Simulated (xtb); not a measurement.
# C2H7AlBrS− (SMILES CS[CH2][AlH2-][Br]) at GFN0-xTB

Aim: the vertical singlet–triplet gap of C2H7AlBrS− at GFN0-xTB, from 2 runs. 

Program for the calculation: xtb 6.7.1.

4 further runs of the same task are left out: 4 set aside as unsound or not needed.

### 1 Starting point

The species is C2H7AlBrS− (12 atoms), meant as a singlet with charge -1. As SMILES, `CS[CH2][AlH2-][Br]`. Geometry: a GFN2-xTB relaxation, a rough one for these elements and not checked as a minimum. This is one conformer, not always the lowest.

Bond lengths: C1–S2 1.812 Å, S2–C3 1.822 Å, C3–Al4 2.059 Å, Al4–Br5 2.301 Å, C1–H6 1.087 Å, C1–H7 1.088 Å, C1–H8 1.087 Å, C3–H9 1.105 Å, C3–H10 1.102 Å, Al4–H11 1.591 Å, Al4–H12 1.591 Å. Some angles: C1–S2–C3 100.4°, S2–C3–Al4 116.0°, C3–Al4–Br5 105.3°, S2–C1–H6 108.0°, S2–C1–H7 108.5°, S2–C1–H8 109.3°, S2–C3–H9 105.7°, S2–C3–H10 103.9°, Al4–C3–H9 112.2°, Al4–C3–H10 113.3°.

### 2 Energy and forces at GFN0-xTB

.CHRG reads:

```
-1
```

.UHF reads:

```
0
```

in.coord reads:

```
$coord angs
    -1.0312300    -0.2922700     1.4937500  C
     0.2268700     1.0076000     1.5957700  S
     0.7659100     1.0789400    -0.1431400  C
     0.3941900    -0.6023000    -1.2713700  Al
     1.4989100    -0.2569400    -3.2597300  Br
    -1.3518000    -0.5298900     2.5050000  H
    -0.5910900    -1.1619500     1.0106300  H
    -1.8715300     0.0667800     0.9048400  H
     0.2870100     1.9800300    -0.5670100  H
     1.8369700     1.3317700    -0.0786500  H
     0.9952600    -1.9101700    -0.5934500  H
    -1.1594800    -0.7115800    -1.5966500  H
$end
```

Started as:

```sh
$ xtb in.coord --gfn 0 --grad | tee run.log
```

Standard output:

```text
* xtb version 6.7.1
[...]
          :  # basis functions                  52          :
[...]
          :  # electrons                        32          :
[...]
 Zeroth order Hamiltonian       ...        0 min,  0.001 sec ( 10.808%)
[...]
         ::                     SUMMARY                     ::
         :::::::::::::::::::::::::::::::::::::::::::::::::::::
         :: total energy             -17.939370464191 Eh    ::
         :: gradient norm              0.026504435458 Eh/a0 ::
         :: HOMO-LUMO gap              4.327680020946 eV    ::
         ::.................................................::
         :: H0 energy                -16.855591746097 Eh    ::
         :: repulsion energy           0.125625589298 Eh    ::
         :: electrostat energy        -1.205296693296 Eh    ::
         :: -> Gsolv                   0.000000000000 Eh    ::
         ::    -> Gsasa                0.000000000000 Eh    ::
         ::    -> Gshift               0.000000000000 Eh    ::
         :: dispersion energy         -0.004107614095 Eh    ::
         :: short-range corr.          0.000000000000 Eh    ::
         :: add. restraining           0.000000000000 Eh    ::
         :: total charge              -1.000000000000 e     ::
         :::::::::::::::::::::::::::::::::::::::::::::::::::::
[...]
        16        2.0000           -0.3899048             -10.6098 (HOMO)
        17                         -0.2308655              -6.2822 (LUMO)
[...]
     #   Z          covCN         q      C6AA      α(0)
     1   6 C        3.748    -0.350    31.282     8.073
     2  16 S        1.988    -0.125   143.660    20.209
     3   6 C        3.639    -0.294    30.104     7.977
     4  13 Al       3.407     0.280   140.284    23.064
     5  35 Br       0.791    -0.464   193.380    22.435
     6   1 H        0.925     0.017     2.776     2.606
     7   1 H        0.925     0.062     2.179     2.308
     8   1 H        0.925     0.048     2.344     2.394
     9   1 H        0.923     0.036     2.499     2.472
    10   1 H        0.923     0.035     2.517     2.481
    11   1 H        0.869    -0.125     6.558     4.010
    12   1 H        0.869    -0.121     6.385     3.957
[...]
     #   Z sym  total        # sym  WBO       # sym  WBO       # sym  WBO
 ---------------------------------------------------------------------------
     1   6 C    3.958 --     2 S    1.009     8 H    0.974     6 H    0.973
                             7 H    0.928
     2  16 S    2.070 --     3 C    1.043     1 C    1.009
     3   6 C    3.711 --     2 S    1.043     9 H    0.943    10 H    0.940
                             4 Al   0.718
     4  13 Al   3.503 --     5 Br   0.938    12 H    0.863    11 H    0.856
                             3 C    0.718
     5  35 Br   0.994 --     4 Al   0.938
     6   1 H    0.979 --     1 C    0.973
     7   1 H    0.978 --     1 C    0.928
     8   1 H    0.982 --     1 C    0.974
     9   1 H    0.996 --     3 C    0.943
    10   1 H    0.987 --     3 C    0.940
[...]
          | TOTAL ENERGY              -17.939370464191 Eh   |
          | GRADIENT NORM               0.026504435458 Eh/α |
          | HOMO-LUMO GAP               4.327680020946 eV   |
           -------------------------------------------------
[...]
```

Standard error:

```text
normal termination of xtb
```

Run time: 0.047 s. Hardware: 1 thread of Intel Xeon Platinum 8259CL at 2.50GHz (Skylake/Cascade Lake), shared host.

### 3 The triplet, same level

start.xyz reads:

```xyz
12
start
C     -1.031230    -0.292270     1.493750
S      0.226870     1.007600     1.595770
C      0.765910     1.078940    -0.143140
Al     0.394190    -0.602300    -1.271370
Br     1.498910    -0.256940    -3.259730
H     -1.351800    -0.529890     2.505000
H     -0.591090    -1.161950     1.010630
H     -1.871530     0.066780     0.904840
H      0.287010     1.980030    -0.567010
H      1.836970     1.331770    -0.078650
H      0.995260    -1.910170    -0.593450
H     -1.159480    -0.711580    -1.596650
```

Started as:

```sh
$ xtb start.xyz -c -1 --uhf 2 --json --gfn 0 --grad > start.out 2> xtb.err
```

Standard output, shortened:

```text
* xtb version 6.7.1
[...]
          :  # basis functions                  52          :
[...]
          :  # electrons                        32          :
[...]
 Zeroth order Hamiltonian       ...        0 min,  0.001 sec ( 10.516%)
[...]
         ::                     SUMMARY                     ::
         :::::::::::::::::::::::::::::::::::::::::::::::::::::
         :: total energy             -17.780331150558 Eh    ::
         :: gradient norm              0.092273598219 Eh/a0 ::
         :: HOMO-LUMO gap              1.351016032812 eV    ::
         ::.................................................::
         :: H0 energy                -16.696552432464 Eh    ::
         :: repulsion energy           0.125625589298 Eh    ::
         :: electrostat energy        -1.205296693296 Eh    ::
         :: -> Gsolv                   0.000000000000 Eh    ::
         ::    -> Gsasa                0.000000000000 Eh    ::
         ::    -> Gshift               0.000000000000 Eh    ::
         :: dispersion energy         -0.004107614095 Eh    ::
         :: short-range corr.          0.000000000000 Eh    ::
         :: add. restraining           0.000000000000 Eh    ::
         :: total charge              -1.000000000000 e     ::
         :::::::::::::::::::::::::::::::::::::::::::::::::::::
[...]
        17        1.0000           -0.2308655              -6.2822 (HOMO)
        18                         -0.1812165              -4.9312 (LUMO)
[...]
          | TOTAL ENERGY              -17.780331150558 Eh   |
          | GRADIENT NORM               0.092273598219 Eh/α |
          | HOMO-LUMO GAP               1.351016032812 eV   |
           -------------------------------------------------
[...]
```

Standard error:

```text
normal termination of xtb
```

Wall time 0.047 s (1 thread of Intel Xeon Platinum 8259CL at 2.50GHz (Skylake/Cascade Lake), shared host).

### 4 Outcome

At GFN0-xTB:

| quantity | value |
| --- | --- |
| singlet: total energy | -17.93937 Eh |
| singlet: HOMO energy | -10.61 eV |
| singlet: LUMO energy | -6.28 eV |
| singlet: HOMO–LUMO gap | 4.33 eV |
| singlet: dispersion energy | -10.78 kJ/mol |
| singlet: largest force on an atom | 0.872 eV/Å |
| singlet: mean polarisability (D4 model) | 102.0 bohr³ |
| triplet: total energy | -17.78033 Eh |
| triplet: HOMO energy (partly filled) | -6.28 eV |
| triplet: LUMO energy | -4.93 eV |
| triplet: dispersion energy | -10.78 kJ/mol |
| triplet: largest force on an atom | 4.026 eV/Å |
| triplet: mean polarisability (D4 model) | 102.0 bohr³ |
| vertical energy of the triplet above the singlet | 4.328 eV |

What this shows: The method runs without spin polarisation, so open shells lack the exchange term that lowers high spin: such gaps come out too high and can have the wrong sign. The largest force (singlet) is 0.87 eV/Å: the shape isn't a stationary point for this species at this level. At this shape the triplet lies 4.33 eV (418 kJ/mol) above the singlet. For an anion a state so high probably lies above electron detachment.
